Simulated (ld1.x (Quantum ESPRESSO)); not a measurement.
# A TM potential for barium, from input to tests, part 2 of 2

Aim: build the potential from the settings below, then test how well it stands in for the atom: other configurations, scattering, ghost states and the plane-wave cutoff that it needs.

ld1.x (Quantum ESPRESSO) 7.5; LDA (PW92), scalar-relativistic. Step numbers count through all parts.

## 3. Transferability test

File Ba.test.in:

```
 &input
   title='Ba', zed=56., rel=1, dft='PW', iswitch=2,
   config='[Xe] 5d0 6s1 6p1'
 /
 &test
   file_pseudo='Ba.UPF', nconf=10,
   configts(1)='5d0 6s1 6p1',
   configts(2)='5d0 6s2 6p0',
   configts(3)='5d0 6s1 6p0',
   configts(4)='5d0 6s1.5 6p0',
   configts(5)='5d0.5 6s1.5 6p0',
   configts(6)='5d0 6s0 6p2',
   configts(7)='5d1 6s0 6p0',
   configts(8)='5d1 6s1 6p0',
   configts(9)='5d0 6s1 6p1', lsdts(9)=1,
   configts(10)='5d0 6s1 6p0', lsdts(10)=1
 /
```

Command:

```bash
$ ld1.x < Ba.test.in > Ba.test.out
```

Ba.test.out, the pseudopotential blocks:

```text
     ---------------------- Testing the pseudopotential ----------------------

     Ba
     scalar relativistic calculation

     atomic number is 56.00   valence charge is  2.00
     dft =PW   lsd =0 sic =0 latt =0  beta=0.20 tr2=1.0E-14
     mesh =1251 r(mesh) =  99.44933 xmin = -7.00 dx = 0.01250

     n l     nl             e AE (Ry)        e PS (Ry)    De AE-PS (Ry)
     3 2     5D   1( 0.00)       -0.21874       -0.21874        0.00000
     1 0     6S   1( 1.00)       -0.29108       -0.29108        0.00000
     2 1     6P   1( 1.00)       -0.13078       -0.13078       -0.00000

     eps = 8.6E-15  iter =  9

     Etot =  -16258.465521 Ry,   -8129.232761 Ha, -221207.692532 eV
     Etotps =    -0.973749 Ry,      -0.486875 Ha,     -13.248535 eV

     Ekin =       0.300401 Ry,       0.150201 Ha,       4.087166 eV
     Encl =      -1.552423 Ry,      -0.776212 Ha,     -21.121795 eV
     Ehrt =       0.667981 Ry,       0.333990 Ha,       9.088339 eV
     Ecxc =      -0.388433 Ry,      -0.194217 Ha,      -5.284906 eV
     Epseu=      -0.001274 Ry,      -0.000637 Ha,      -0.017339 eV

     ---------------------- End of pseudopotential test ----------------------

     ---------------------- Testing the pseudopotential ----------------------

     Ba
     scalar relativistic calculation

     atomic number is 56.00   valence charge is  2.00
     dft =PW   lsd =0 sic =0 latt =0  beta=0.20 tr2=1.0E-14
     mesh =1251 r(mesh) =  99.44933 xmin = -7.00 dx = 0.01250

     n l     nl             e AE (Ry)        e PS (Ry)    De AE-PS (Ry)
     3 2     5D   1( 0.00)       -0.15681       -0.16313        0.00632  !
     1 0     6S   1( 2.00)       -0.24604       -0.24864        0.00261
     2 1     6P   1( 0.00)       -0.09405       -0.09320       -0.00085

     eps = 1.5E-15  iter = 10

     Etot =  -16258.621398 Ry,   -8129.310699 Ha, -221209.813345 eV
     Etotps =    -1.131546 Ry,      -0.565773 Ha,     -15.395465 eV
     dEtot_ae =      -0.155877 Ry
     dEtot_ps =      -0.157796 Ry,   Delta E=       0.001920 Ry

     Ekin =       0.261973 Ry,       0.130986 Ha,       3.564321 eV
     Encl =      -1.715282 Ry,      -0.857641 Ha,     -23.337595 eV
     Ehrt =       0.767545 Ry,       0.383772 Ha,      10.442975 eV
     Ecxc =      -0.445781 Ry,      -0.222891 Ha,      -6.065166 eV

     ---------------------- End of pseudopotential test ----------------------

     ---------------------- Testing the pseudopotential ----------------------

     Ba
     scalar relativistic calculation

     atomic number is 56.00   valence charge is  2.00
     dft =PW   lsd =0 sic =0 latt =0  beta=0.20 tr2=1.0E-14
     mesh =1251 r(mesh) =  99.44933 xmin = -7.00 dx = 0.01250

     n l     nl             e AE (Ry)        e PS (Ry)    De AE-PS (Ry)
     3 2     5D   1( 0.00)       -0.53332       -0.52817       -0.00515  !
     1 0     6S   1( 1.00)       -0.57481       -0.57256       -0.00225
     2 1     6P   1( 0.00)       -0.37629       -0.37468       -0.00162

     eps = 6.5E-17  iter =  7

     Etot =  -16258.214314 Ry,   -8129.107157 Ha, -221204.274680 eV
     Etotps =    -0.723063 Ry,      -0.361532 Ha,      -9.837778 eV
     dEtot_ae =       0.251208 Ry
     dEtot_ps =       0.250686 Ry,   Delta E=       0.000522 Ry

     Ekin =       0.161524 Ry,       0.080762 Ha,       2.197643 eV
     Encl =      -0.896851 Ry,      -0.448426 Ha,     -12.202281 eV
     Ehrt =       0.209418 Ry,       0.104709 Ha,       2.849272 eV
     Ecxc =      -0.197154 Ry,      -0.098577 Ha,      -2.682413 eV

     ---------------------- End of pseudopotential test ----------------------

     ---------------------- Testing the pseudopotential ----------------------

     Ba
     scalar relativistic calculation

     atomic number is 56.00   valence charge is  2.00
     dft =PW   lsd =0 sic =0 latt =0  beta=0.20 tr2=1.0E-14
     mesh =1251 r(mesh) =  99.44933 xmin = -7.00 dx = 0.01250

     n l     nl             e AE (Ry)        e PS (Ry)    De AE-PS (Ry)
     3 2     5D   1( 0.00)       -0.33700       -0.34090        0.00390
     1 0     6S   1( 1.50)       -0.40546       -0.40740        0.00193
     2 1     6P   1( 0.00)       -0.22984       -0.22933       -0.00051

     eps = 3.8E-16  iter =  7

     Etot =  -16258.459034 Ry,   -8129.229517 Ha, -221207.604269 eV
     Etotps =    -0.967940 Ry,      -0.483970 Ha,     -13.169501 eV
     dEtot_ae =       0.006487 Ry
     dEtot_ps =       0.005809 Ry,   Delta E=       0.000678 Ry

     Ekin =       0.220753 Ry,       0.110377 Ha,       3.003499 eV
     Encl =      -1.320214 Ry,      -0.660107 Ha,     -17.962430 eV
     Ehrt =       0.452912 Ry,       0.226456 Ha,       6.162179 eV
     Ecxc =      -0.321391 Ry,      -0.160696 Ha,      -4.372749 eV

     ---------------------- End of pseudopotential test ----------------------

     ---------------------- Testing the pseudopotential ----------------------

     Ba
     scalar relativistic calculation

     atomic number is 56.00   valence charge is  2.00
     dft =PW   lsd =0 sic =0 latt =0  beta=0.20 tr2=1.0E-14
     mesh =1251 r(mesh) =  99.44933 xmin = -7.00 dx = 0.01250

     n l     nl             e AE (Ry)        e PS (Ry)    De AE-PS (Ry)
     3 2     5D   1( 0.50)       -0.12977       -0.14859        0.01882  !
     1 0     6S   1( 1.50)       -0.22955       -0.23012        0.00056
     2 1     6P   1( 0.00)       -0.08524       -0.08261       -0.00263

     eps = 6.7E-16  iter = 10

     Etot =  -16258.574111 Ry,   -8129.287055 Ha, -221209.169969 eV
     Etotps =    -1.090453 Ry,      -0.545227 Ha,     -14.836374 eV
     dEtot_ae =      -0.108590 Ry
     dEtot_ps =      -0.116704 Ry,   Delta E=       0.008114 Ry

     Ekin =       0.746055 Ry,       0.373028 Ha,      10.150601 eV
     Encl =      -1.644278 Ry,      -0.822139 Ha,     -22.371539 eV
     Ehrt =       0.807659 Ry,       0.403829 Ha,      10.988756 eV
     Ecxc =      -0.457006 Ry,      -0.228503 Ha,      -6.217877 eV
     Epseu=      -0.542884 Ry,      -0.271442 Ha,      -7.386315 eV

     ---------------------- End of pseudopotential test ----------------------

     ---------------------- Testing the pseudopotential ----------------------

     Ba
     scalar relativistic calculation

     atomic number is 56.00   valence charge is  2.00
     dft =PW   lsd =0 sic =0 latt =0  beta=0.20 tr2=1.0E-14
     mesh =1251 r(mesh) =  99.44933 xmin = -7.00 dx = 0.01250

     n l     nl             e AE (Ry)        e PS (Ry)    De AE-PS (Ry)
     3 2     5D   1( 0.00)       -0.27439       -0.25595       -0.01844  !
     1 0     6S   1( 0.00)       -0.32916       -0.32073       -0.00843  !
     2 1     6P   1( 2.00)       -0.16005       -0.15913       -0.00092

     eps = 5.6E-15  iter = 10

     Etot =  -16258.300732 Ry,   -8129.150366 Ha, -221205.450460 eV
     Etotps =    -0.812199 Ry,      -0.406100 Ha,     -11.050534 eV
     dEtot_ae =       0.164789 Ry
     dEtot_ps =       0.161550 Ry,   Delta E=       0.003239 Ry

     Ekin =       0.352760 Ry,       0.176380 Ha,       4.799542 eV
     Encl =      -1.406705 Ry,      -0.703353 Ha,     -19.139199 eV
     Ehrt =       0.600325 Ry,       0.300162 Ha,       8.167832 eV
     Ecxc =      -0.355978 Ry,      -0.177989 Ha,      -4.843326 eV
     Epseu=      -0.002601 Ry,      -0.001300 Ha,      -0.035383 eV

     ---------------------- End of pseudopotential test ----------------------

     ---------------------- Testing the pseudopotential ----------------------

     Ba
     scalar relativistic calculation

     atomic number is 56.00   valence charge is  2.00
     dft =PW   lsd =0 sic =0 latt =0  beta=0.20 tr2=1.0E-14
     mesh =1251 r(mesh) =  99.44933 xmin = -7.00 dx = 0.01250

     n l     nl             e AE (Ry)        e PS (Ry)    De AE-PS (Ry)
     3 2     5D   1( 1.00)       -0.44718       -0.47513        0.02795  !
     1 0     6S   1( 0.00)       -0.51137       -0.50256       -0.00881  !
     2 1     6P   1( 0.00)       -0.32414       -0.31362       -0.01053  !

     eps = 2.9E-15  iter =  8

     Etot =  -16258.160709 Ry,   -8129.080354 Ha, -221203.545347 eV
     Etotps =    -0.692087 Ry,      -0.346043 Ha,      -9.416317 eV
     dEtot_ae =       0.304812 Ry
     dEtot_ps =       0.281663 Ry,   Delta E=       0.023150 Ry

     Ekin =       1.323342 Ry,       0.661671 Ha,      18.004980 eV
     Encl =      -0.726437 Ry,      -0.363219 Ha,      -9.883684 eV
     Ehrt =       0.295845 Ry,       0.147923 Ha,       4.025180 eV
     Ecxc =      -0.263380 Ry,      -0.131690 Ha,      -3.583470 eV
     Epseu=      -1.321456 Ry,      -0.660728 Ha,     -17.979323 eV

     ---------------------- End of pseudopotential test ----------------------

     ---------------------- Testing the pseudopotential ----------------------

     Ba
     scalar relativistic calculation

     atomic number is 56.00   valence charge is  2.00
     dft =PW   lsd =0 sic =0 latt =0  beta=0.20 tr2=1.0E-14
     mesh =1251 r(mesh) =  99.44933 xmin = -7.00 dx = 0.01250

     n l     nl             e AE (Ry)        e PS (Ry)    De AE-PS (Ry)
     3 2     5D   1( 1.00)       -0.10801       -0.12512        0.01711  !
     1 0     6S   1( 1.00)       -0.21590       -0.21123       -0.00466
     2 1     6P   1( 0.00)       -0.07846       -0.07236       -0.00610  !

     eps = 9.0E-15  iter = 12

     Etot =  -16258.522161 Ry,   -8129.261080 Ha, -221208.463154 eV
     Etotps =    -1.048701 Ry,      -0.524350 Ha,     -14.268302 eV
     dEtot_ae =      -0.056640 Ry
     dEtot_ps =      -0.074952 Ry,   Delta E=       0.018312 Ry

     Ekin =       1.206038 Ry,       0.603019 Ha,      16.408982 eV
     Encl =      -1.579673 Ry,      -0.789836 Ha,     -21.492542 eV
     Ehrt =       0.855462 Ry,       0.427731 Ha,      11.639150 eV
     Ecxc =      -0.478168 Ry,      -0.239084 Ha,      -6.505807 eV
     Epseu=      -1.052360 Ry,      -0.526180 Ha,     -14.318086 eV

     ---------------------- End of pseudopotential test ----------------------

     ---------------------- Testing the pseudopotential ----------------------

     Ba
     scalar relativistic calculation

     atomic number is 56.00   valence charge is  2.00
     dft =PW   lsd =1 sic =0 latt =0  beta=0.20 tr2=1.0E-14
     mesh =1251 r(mesh) =  99.44933 xmin = -7.00 dx = 0.01250

     n l     nl             e AE (Ry)        e PS (Ry)    De AE-PS (Ry)
     3 2     5D   1( 0.00)       -0.22747       -0.23976        0.01230  !
     1 0     6S   1( 1.00)       -0.30896       -0.31257        0.00361
     2 1     6P   1( 1.00)       -0.14555       -0.14591        0.00036
     3 2     5D   2( 0.00)       -0.18720       -0.12566       -0.06154  !
     1 0     6S   2( 0.00)       -0.24550       -0.20569       -0.03981  !
     2 1     6P   2( 0.00)       -0.09035       -0.07246       -0.01788  !

     eps = 1.9E-15  iter =  9

     Etot =  -16258.492289 Ry,   -8129.246144 Ha, -221208.056721 eV
     Etotps =    -1.006792 Ry,      -0.503396 Ha,     -13.698106 eV
     dEtot_ae =      -0.026767 Ry
     dEtot_ps =      -0.033043 Ry,   Delta E=       0.006276 Ry

     Ekin =       0.317349 Ry,       0.158674 Ha,       4.317749 eV
     Encl =      -1.575344 Ry,      -0.787672 Ha,     -21.433647 eV
     Ehrt =       0.683745 Ry,       0.341873 Ha,       9.302825 eV
     Ecxc =      -0.431138 Ry,      -0.215569 Ha,      -5.865934 eV
     Epseu=      -0.001404 Ry,      -0.000702 Ha,      -0.019099 eV

     ---------------------- End of pseudopotential test ----------------------

     ---------------------- Testing the pseudopotential ----------------------

     Ba
     scalar relativistic calculation

     atomic number is 56.00   valence charge is  2.00
     dft =PW   lsd =1 sic =0 latt =0  beta=0.20 tr2=1.0E-14
     mesh =1251 r(mesh) =  99.44933 xmin = -7.00 dx = 0.01250

     n l     nl             e AE (Ry)        e PS (Ry)    De AE-PS (Ry)
     3 2     5D   1( 0.00)       -0.54495       -0.55385        0.00890  !
     1 0     6S   1( 1.00)       -0.59265       -0.59573        0.00308
     2 1     6P   1( 0.00)       -0.39083       -0.39089        0.00006
     3 2     5D   2( 0.00)       -0.51419       -0.44915       -0.06504  !
     1 0     6S   2( 0.00)       -0.54513       -0.50230       -0.04283  !
     2 1     6P   2( 0.00)       -0.34973       -0.32452       -0.02521  !

     eps = 4.2E-16  iter =  7

     Etot =  -16258.225694 Ry,   -8129.112847 Ha, -221204.429512 eV
     Etotps =    -0.739712 Ry,      -0.369856 Ha,     -10.064294 eV
     dEtot_ae =       0.239828 Ry
     dEtot_ps =       0.234037 Ry,   Delta E=       0.005790 Ry

     Ekin =       0.167256 Ry,       0.083628 Ha,       2.275634 eV
     Encl =      -0.902552 Ry,      -0.451276 Ha,     -12.279846 eV
     Ehrt =       0.211934 Ry,       0.105967 Ha,       2.883511 eV
     Ecxc =      -0.216350 Ry,      -0.108175 Ha,      -2.943593 eV

     ---------------------- End of pseudopotential test ----------------------
```

Energies count from the reference configuration 5d0 6s1 6p1; the error is all-electron less pseudo. Spin-polarised rows fill open shells by Hund's rule and count from the unpolarised reference. The frozen-core shift comes from a second all-electron run, not shown, with the core orbitals held at their reference shape; it is that run's ΔE less the relaxed one.

| valence configuration | charge | ΔE all-electron (eV) | error AE − PS (meV) | frozen-core shift (meV) |
| --- | --- | --- | --- | --- |
| 5d0 6s2 6p0 | 0 | -2.121 | +26 | +5.1 |
| 5d0 6s1 6p0 | +1 | 3.418 | +7.1 | +3.0 |
| 5d0 6s1.5 6p0 | +0.5 | 0.088 | +9.2 | +0.9 |
| 5d0.5 6s1.5 6p0 | 0 | -1.477 | +110 | +23 |
| 5d0 6s0 6p2 | 0 | 2.242 | +44 | +5.9 |
| 5d1 6s0 6p0 | +1 | 4.147 | +315 | +28 |
| 5d1 6s1 6p0 | 0 | -0.771 | +249 | +47 |
| 5d0 6s1 6p1 (spin-polarised) | 0 | -0.364 | +85 | +2.7 |
| 5d0 6s1 6p0 (spin-polarised) | +1 | 3.263 | +79 | +5.8 |

## 4. Scattering by logarithmic derivatives

Taken from the files of the generation run. The phase is arctan(r·u′/u) with u = r·R, unwrapped, with energies in Ry. A pole is an energy at which the radial function vanishes at the test radius. The pseudo phase is shifted by a multiple of π to meet the all-electron one at the reference energy. Levels narrower than the energy grid can be missing from the poles. The last column is the largest difference on the grid between −1 and +1 Ry.

| channel | radius (bohr) | reference (Ry) | poles AE | poles PS | window around the reference with phases within 0.05 rad (Ry) | largest difference near zero (rad) |
| --- | --- | --- | --- | --- | --- | --- |
| s | 4.57 | -0.29 | 0.34, 3.35 | 0.31, 2.17, 4.50 | below 0.8 | 0.075 |
| p | 4.57 | -0.13 | -1.45, 0.91, 4.08 | 0.74, 3.92 | -1.4 to 0.7 | 0.058 |
| d | 4.57 | -0.22 | -0.04, 2.04 | -0.03, 2.55 | below 0.4 | 0.766 |

Phases (rad) along the scan:

```
E (Ry)    d AE    d PS    p AE    p PS
 -2.00   1.409   1.409   1.395  -1.740
 -1.52   1.381   1.382   1.258  -1.770
 -1.04   1.331   1.332  -1.808  -1.824
 -0.56   1.167   1.170  -1.945  -1.954
 -0.08  -1.510  -1.506  -2.801  -2.803
  0.40  -1.891  -1.851  -4.487  -4.526
  0.88  -3.429  -2.663  -4.704  -4.763
  1.36  -4.521  -4.362  -4.813  -4.964
  1.84  -4.676  -4.599  -4.976  -6.313
  2.32  -4.758  -4.685  -6.208  -7.592
  2.80  -4.849  -4.739  -7.605  -7.745
  3.28  -5.110  -4.790  -7.761  -7.806
  3.76  -7.294  -4.863  -7.824  -7.844
  4.24  -7.703  -5.059  -7.867  -7.873
  4.72  -7.792  -6.810  -7.908  -7.901
```

## 5. Cutoff and ghost test in a Bessel basis

This step uses the generator's waves and projectors in a separate script. Basis: spherical Bessel functions vanishing at 20 bohr, q² up to the cutoff; potential fixed at the reference.

All-electron valence levels (Ry): 6p -0.1308, 5d -0.2187, 6s -0.2911. The lowest levels of each channel (Ry) by cutoff; the last column sums, over occupied levels, occupation times the distance from the level at 400 Ry. A positive value at high cutoff is not a bound level.

```
cutoff (Ry)       p #1     p #2     d #1     s #1    f #1  Σ f·Δε (mRy)
          6  -115.5282  -0.1281  -0.1825  -0.2906  0.0623           3.2
          8  -128.2698  -0.1304  -0.2129  -0.2910  0.0623           0.4
         10  -130.0261  -0.1306  -0.2177  -0.2910  0.0623           0.2
         12  -130.0458  -0.1307  -0.2186  -0.2911  0.0623           0.1
        400  -131.2413  -0.1308  -0.2187  -0.2911  0.0623           0.0
```

The sum stays within 10 mRy from 6 Ry or less and within 1 mRy from 8 Ry. The sum leaves out empty levels, which can need more. Ghost test: ghost state, bound below the all-electron valence or empty levels of the same l: p at -1785.6 eV.

## 6. Summary of results

What follows sums up all 2 parts.

| quantity | value |
| --- | --- |
| cutoffs for 10 and 1 mRy, occupied levels | 6 Ry or less and 8 Ry |
| bound ghosts | p at -1785.63 eV |
| largest test error (AE − PS), unpolarised tests | +315 meV, for 5d1 6s0 6p0 |
| largest phase difference near zero energy, channels read | 0.766 rad |

A bound ghost (p) makes it unfit for use: electrons can fall into a state that the atom doesn't have. The worst unpolarised test, 5d1 6s0 6p0, is off by 315 meV on 4.1 eV; by total energies transferability rates as poor. Freezing the core alone would shift it much less, so the error comes from the pseudisation. The potential is soft on the atom at that tolerance: the looser tolerance needs 6 Ry or less. The slowest occupied level is 6p: taken alone it needs 8 Ry to come within 1 mRy, against 6 Ry or less for 6s. That counts occupied waves only; other projectors can need more. Of the channels read, d scatters worst near zero energy, by up to 0.77 rad. These are tests on the free atom; a crystal test is still owed.

The run behind this took 3 s (wall time) on one thread of Arm Neoverse V1. The machine was shared with other jobs, which can slow a run.
